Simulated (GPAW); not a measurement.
Crystal: SnSe.

```
CELL_PARAMETERS angstrom
0.00000 3.39084 3.39084
3.39084 0.00000 3.39084
3.39084 3.39084 0.00000
ATOMIC_POSITIONS crystal
Sn 0.00000 0.00000 0.00000
Se 0.75000 0.75000 0.75000
```

The cell was built by a generator and needn't be a form met in nature.

```yaml
Program: GPAW 26.7.0
Task: relaxation of cell and atoms
Functional: PBEsol
Dispersion: D3
Potentials_or_basis: PAW data sets generated in the run's folder for this functional
Cutoff: 600 eV
Basis: pw
k_mesh: 7 × 7 × 7
Occupations: fermi-dirac, width 0.05 eV
Spin: no spin polarisation
```

At the start: pressure -2.1 GPa; volume 38.99 Å³/atom.

Q: Where does the relaxation end?

A: Over 3 steps the energy falls by 15.2 meV/atom and the volume is 36.64 Å³/atom (-6.0 %); space group F-43m (No. 216, to 0.05 Å).

The path:
```csv
step,energy change (eV),largest force (eV/Å),pressure (GPa),volume (Å³)
1,0.0000,0.0000,-2.12,77.97
2,-0.0101,0.0000,-1.76,77.12
3,-0.0303,0.0000,-0.04,73.29
```

Final structure:
```cif
data_structure
_symmetry_space_group_name_H-M 'P 1'
_symmetry_Int_Tables_number 1
_cell_length_a 4.6973
_cell_length_b 4.6973
_cell_length_c 4.6973
_cell_angle_alpha 60.000
_cell_angle_beta 60.000
_cell_angle_gamma 60.000
_cell_volume 73.29
loop_
_atom_site_label
_atom_site_type_symbol
_atom_site_fract_x
_atom_site_fract_y
_atom_site_fract_z
_atom_site_occupancy
Sn1 Sn 0.00000 0.00000 0.00000 1
Se1 Se 0.75000 0.75000 0.75000 1
```

Caveat: the real-space grid changes only in steps as the cell moves; pairwise dispersion overbinds metals, which lowers pressure and volume.

The PBEsol+D3 cell relaxation behind this (2 atoms in its input) took 61 s of wall time on one thread of Arm Neoverse V1. The host was shared with other jobs.
